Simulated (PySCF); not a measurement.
# CHI3 (iodoform) at CAM-B3LYP/def2-SVP (density fitting, core potential)

What is the vertical ionisation energy of CHI3 (iodoform) at CAM-B3LYP/def2-SVP (density fitting, core potential)? 

The calculation is run with PySCF 2.14.0.

2 further runs of the same task are left out: 2 that didn't finish.

### 1 The structure to begin with

CHI3: 5 atoms, total charge 0, spin state singlet. As SMILES, `IC(I)I`. Geometry: relaxed at GFN2-xTB.

Bond lengths: I1–C2 2.155 Å, C2–I3 2.155 Å, C2–I4 2.155 Å, C2–H5 1.084 Å. Angles: I1–C2–I3 112.0°, I1–C2–I4 112.0°, I3–C2–I4 112.0°, I1–C2–H5 106.8°, I3–C2–H5 106.8°, I4–C2–H5 106.8°.

### 2 The energy at CAM-B3LYP/def2-SVP (density fitting, core potential)

calc.py reads:

```python
from pyscf import gto, dft
from pyscf import df

mol = gto.M(
    atom='''
I     -1.324093     2.612112     2.718088
C      0.136079     0.174648    -0.198572
I      2.951809    -2.395625     1.231818
I     -2.836970    -1.771505    -2.187112
H      1.073157     1.380369    -1.564221
''',
    verbose=3,
    max_memory=1860,
    unit='bohr',
    ecp={'I': 'def2-svp'},
    spin=0,
    charge=0,
    basis='def2-svp',
)

mf = dft.RKS(mol, xc='cam-b3lyp')
mf = mf.density_fit(auxbasis=df.aug_etb(mol, beta=2.0))
mf.grids.level = 4
mf.conv_tol = 1e-10
mf.kernel()
if not mf.converged:
    mf = mf.newton().run(mf.mo_coeff, mf.mo_occ)

e_tot = mf.e_tot
print('E(%s) = %.9f' % ('CAM-B3LYP', e_tot))
```

Run with:

```
$ OMP_NUM_THREADS=1 python calc.py
```

Log:

```text
converged SCF energy = -931.730528552953
E(CAM-B3LYP) = -931.730528553
```

It took 20 s on 1 thread of Arm Neoverse V1, shared host; peak memory 0.47 GiB.

### 3 The doublet cation, same level

input.py reads:

```python
from pyscf import gto, dft
from pyscf import df

molecule = gto.Mole()
molecule.atom = '''
I       -0.700680       1.382270       1.438350
C        0.072010       0.092420      -0.105080
I        1.562030      -1.267710       0.651850
I       -1.501260      -0.937440      -1.157370
H        0.567890       0.730460      -0.827750
'''
molecule.spin = 1
molecule.ecp = {'I': 'def2-svp'}
molecule.basis = 'def2-svp'
molecule.charge = 1
molecule.max_memory = 1860
molecule.verbose = 3
molecule.build()

calc0 = dft.UKS(molecule)
calc0.xc = 'cam-b3lyp'
calc0 = calc0.density_fit(auxbasis=df.aug_etb(molecule, beta=2.0))
calc0.conv_tol = 1e-10
calc0.grids.level = 4
calc0.kernel()
if not calc0.converged:
    calc0 = calc0.newton().run(calc0.mo_coeff, calc0.mo_occ)

e_final = calc0.e_tot
print('Final energy', e_final)
```

Run with:

```
$ OMP_NUM_THREADS=1 python input.py
```

Log:

```text
WARN: HOMO -1.62538789233768 >= LUMO -1.62538789233767

WARN: HOMO -0.268124784824054 >= LUMO -0.268062560420165

converged SCF energy = -931.389070395443  <S^2> = 0.75374914  2S+1 = 2.0037456
Final energy -931.3890703954428
```

Wall time 62 s (1 thread of Arm Neoverse V1, shared host); peak memory 0.48 GiB.

### 4 Summary of results

Level: CAM-B3LYP/def2-SVP (density fitting, core potential).

```
                                          quantity          value
                        singlet CHI3: total energy  -931.73053 Eh
                       singlet CHI3: dipole moment         0.58 D
                         singlet CHI3: HOMO energy       -8.37 eV
                         singlet CHI3: LUMO energy       -1.55 eV
                       singlet CHI3: HOMO–LUMO gap        6.82 eV
                      doublet cation: total energy  -931.38907 Eh
doublet cation: HOMO energy (highest over α and β)      -13.53 eV
 doublet cation: LUMO energy (lowest over α and β)      -10.21 eV
                              doublet cation: ⟨S²⟩          0.754
vertical ionisation energy (to the doublet cation)       9.292 eV
```

In words: The vertical ionisation energy comes to 9.29 eV (214 kcal/mol). The negative HOMO energy of the first species, 8.37 eV, lies 0.92 eV below that difference. Mulliken charges (singlet CHI3) run from -0.45 on C2 to +0.17 on H5. Mulliken charges (doublet cation) run from -0.51 on C2 to +0.43 on I1.
